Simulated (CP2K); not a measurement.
# PM6 run of C2H4FNSi (SMILES [H]/N=C1\[SiH2]C1F)

Aim: the energy change on altering one bond length of C2H4FNSi at PM6, from 2 runs. 

The calculation is run with CP2K 2026.2.

3 further runs of the same task are left out: 3 set aside as unsound or not needed.

## Step 1: Starting point

C2H4FNSi: 9 atoms, total charge 0, spin state singlet. SMILES: `[H]/N=C1\[SiH2]C1F`. Geometry: relaxed at GFN2-xTB.

Bond lengths: N1–C2 1.247 Å, C2–Si3 1.894 Å, C2–C4 1.488 Å, Si3–C4 1.927 Å, C4–F5 1.375 Å, N1–H6 1.019 Å, Si3–H7 1.448 Å, Si3–H8 1.449 Å, C4–H9 1.088 Å. Some angles: N1–C2–Si3 153.6°, N1–C2–C4 134.8°, Si3–C2–C4 68.2°, C2–Si3–C4 45.8°, C2–C4–Si3 65.9°, C2–C4–F5 118.4°, Si3–C4–F5 126.5°, C2–N1–H6 116.8°, C2–Si3–H7 115.6°, C2–Si3–H8 121.7°.

## Step 2: The energy at PM6

Contents of molecule.xyz:

```xyz
9

N     -0.394560     1.412490    -1.326360
C     -0.211480     0.434550    -0.574820
Si     0.832920    -0.954510     0.177960
C     -0.704230     0.042370     0.773670
F     -0.726180     0.996210     1.763740
H      0.177880     1.459360    -2.168160
H      2.141030    -0.562440     0.658860
H      0.544710    -2.350240    -0.082110
H     -1.660100    -0.477790     0.777220
```

Contents of calc.inp:

```
&GLOBAL
 PROJECT_NAME calc
 RUN_TYPE ENERGY
 PRINT_LEVEL MEDIUM
&END GLOBAL

&FORCE_EVAL
 METHOD QS
 &DFT
  CHARGE 0
  MULTIPLICITY 1
  &QS
   METHOD PM6
   EPS_DEFAULT 1.0E-10
   &SE
    &COULOMB
     CUTOFF [angstrom] 50
     RC_RANGE [angstrom] 0
    &END COULOMB
    &EXCHANGE
     CUTOFF [angstrom] 50
     RC_RANGE [angstrom] 0
    &END EXCHANGE
   &END SE
  &END QS
  &POISSON
   PERIODIC NONE
   POISSON_SOLVER ANALYTIC
  &END POISSON
  &SCF
   SCF_GUESS ATOMIC
   EPS_SCF 1.0E-06
   MAX_SCF 100
   ADDED_MOS 2
   &DIAGONALIZATION
    ALGORITHM STANDARD
   &END DIAGONALIZATION
   &MIXING
    METHOD DIRECT_P_MIXING
    ALPHA 0.4
   &END MIXING
  &END SCF
  &PRINT
   &MOMENTS
    PERIODIC F
    REFERENCE COM
    MAX_MOMENT 1
   &END MOMENTS
   &MO ON
    ENERGIES T
    OCCUPATION_NUMBERS T
    NDIGITS 6
    &EACH
     QS_SCF 0
    &END EACH
    ADD_LAST NUMERIC
   &END MO
   &HIRSHFELD OFF
   &END HIRSHFELD
  &END PRINT
 &END DFT
 &SUBSYS
  &CELL
   ABC [angstrom] 13.8 13.8 13.9
   PERIODIC NONE
  &END CELL
  &TOPOLOGY
   COORD_FILE_NAME molecule.xyz
   COORD_FILE_FORMAT XYZ
   &CENTER_COORDINATES
   &END CENTER_COORDINATES
  &END TOPOLOGY
 &END SUBSYS
&END FORCE_EVAL
```

On the command line:

```bash
$ OMP_NUM_THREADS=1 cp2k.psmp -i calc.inp -o calc.out
```

Standard output:

```text
CP2K| version string:                                       CP2K version 2026.2
[...]
 GLOBAL| Method name                                                        CP2K
[...]
 GLOBAL| Run type                                                         ENERGY
[...]
                             - Atoms:                                          9
[...]
                             - Spherical basis functions:                     29
[...]
 Number of electrons:                                                         28
[...]
     1 P_Mix/Diag. 0.40E+00    0.0     0.70718780       -31.2095787444 -3.12E+01
[...]
    20 DIIS/Diag.  0.12E-06    0.0     0.00000070       -37.5064655305 -1.58E-12
  *** SCF run converged in    20 steps ***
  Core-core repulsion energy [eV]:                           1850.32589617671920
  Core Hamiltonian energy [eV]:                             -1656.05614990591198
  Two-electron integral energy [eV]:                        -2429.74515385013001
  Electronic energy [eV]:                                   -2870.92872683097721
  Total energy [eV]:                                        -1020.60283065425801
  Atomic reference energy [eV]:                              1021.20622203407083
  Heat of formation [kcal/mol]:                                13.91453687797517
[...]
 SE_DIPOLE| Moment [Debye]         -2.84238584       3.87281345       1.23290041
 SE_DIPOLE| Derivative [a.u.]       0.00000000       0.00000000       0.00000000
 ENERGY| Total FORCE_EVAL ( QS ) energy [hartree]            -37.506465530541348
[...]
```

Wall time 1.2 s (1 thread of Intel Xeon Platinum 8488C (Sapphire Rapids), shared host); peak memory 0.19 GiB.

## Step 3: The distorted shape, same level

Contents of molecule.xyz:

```xyz
9

N     -0.365735     1.552080    -1.300350
C     -0.182655     0.574140    -0.548810
Si     0.861745    -0.814920     0.203970
C     -0.675405     0.181960     0.799680
F     -0.697355     1.135800     1.789750
H      0.206705     1.598950    -2.142150
H      2.169855    -0.422850     0.684870
H      0.544710    -2.350240    -0.082110
H     -1.631275    -0.338200     0.803230
```

Contents of molecule.inp:

```
&GLOBAL
  PROJECT_NAME molecule
  RUN_TYPE ENERGY
  PRINT_LEVEL MEDIUM
&END GLOBAL

&FORCE_EVAL
  METHOD Quickstep
  &DFT
    &QS
      METHOD PM6
      EPS_DEFAULT 1.0E-10
      &SE
        &COULOMB
          CUTOFF [angstrom] 50
          RC_RANGE [angstrom] 0
        &END COULOMB
        &EXCHANGE
          CUTOFF [angstrom] 50
          RC_RANGE [angstrom] 0
        &END EXCHANGE
      &END SE
    &END QS
    &POISSON
      PERIODIC NONE
      POISSON_SOLVER ANALYTIC
    &END POISSON
    &SCF
      SCF_GUESS ATOMIC
      EPS_SCF 1.0E-06
      MAX_SCF 100
      ADDED_MOS 2
      &DIAGONALIZATION
        ALGORITHM STANDARD
      &END DIAGONALIZATION
      &MIXING
        METHOD DIRECT_P_MIXING
        ALPHA 0.4
      &END MIXING
    &END SCF
    &PRINT
      &MOMENTS
        PERIODIC F
        REFERENCE COM
        MAX_MOMENT 1
      &END MOMENTS
      &MO ON
        ENERGIES T
        OCCUPATION_NUMBERS T
        NDIGITS 6
        &EACH
          QS_SCF 0
        &END EACH
        ADD_LAST NUMERIC
      &END MO
      &HIRSHFELD OFF
      &END HIRSHFELD
    &END PRINT
  &END DFT
  &SUBSYS
    &CELL
      ABC 13.8 13.9 13.9
      PERIODIC NONE
    &END CELL
    &TOPOLOGY
      COORD_FILE_NAME molecule.xyz
      COORD_FILE_FORMAT XYZ
      &CENTER_COORDINATES
      &END CENTER_COORDINATES
    &END TOPOLOGY
  &END SUBSYS
&END FORCE_EVAL
```

On the command line:

```bash
$ OMP_NUM_THREADS=1 cp2k.psmp molecule.inp > molecule.out
```

Standard output:

```text
CP2K| version string:                                       CP2K version 2026.2
[...]
 GLOBAL| Method name                                                        CP2K
[...]
 GLOBAL| Run type                                                         ENERGY
[...]
                             - Atoms:                                          9
[...]
                             - Spherical basis functions:                     29
[...]
 Number of electrons:                                                         28
[...]
     1 P_Mix/Diag. 0.40E+00    0.0     0.71527645       -31.2448954108 -3.12E+01
[...]
    20 DIIS/Diag.  0.11E-06    0.0     0.00000059       -37.5023921319 -1.70E-12
  *** SCF run converged in    20 steps ***
  Core-core repulsion energy [eV]:                           1845.65795488586923
  Core Hamiltonian energy [eV]:                             -1655.03116889565308
  Two-electron integral energy [eV]:                        -2422.23754766072761
  Electronic energy [eV]:                                   -2866.14994272601689
  Total energy [eV]:                                        -1020.49198784014777
  Atomic reference energy [eV]:                              1021.20622203407083
  Heat of formation [kcal/mol]:                                16.47063309710673
[...]
 SE_DIPOLE| Moment [Debye]         -2.79146112       3.84873024       1.24357230
 SE_DIPOLE| Derivative [a.u.]       0.00000000       0.00000000       0.00000000
 ENERGY| Total FORCE_EVAL ( QS ) energy [hartree]            -37.502392131897068
[...]
```

Run time: 1.2 s. Hardware: 1 thread of Intel Xeon Platinum 8488C (Sapphire Rapids), shared host; peak memory 0.19 GiB.

## Step 4: Summary of results

At PM6:

```
                                                          quantity          value
                                         first shape: total energy   -37.50647 Eh
                                        first shape: dipole moment         4.96 D
                                          first shape: HOMO energy       -8.65 eV
                                          first shape: LUMO energy       -0.74 eV
                                        first shape: HOMO–LUMO gap        7.91 eV
                                    first shape: heat of formation  13.9 kcal/mol
                                     distorted shape: total energy   -37.50239 Eh
                                    distorted shape: dipole moment         4.91 D
                                      distorted shape: HOMO energy       -8.67 eV
                                      distorted shape: LUMO energy       -0.77 eV
                                    distorted shape: HOMO–LUMO gap        7.90 eV
                                distorted shape: heat of formation  16.5 kcal/mol
energy change with the Si3–H8 bond stretched from 1.449 to 1.594 Å       0.111 eV
```

**Reading.** With the Si3–H8 bond stretched from 1.449 to 1.594 Å the energy rises by 0.11 eV (2.6 kcal/mol). The first shape isn't relaxed at this level, so the change isn't measured from a minimum.
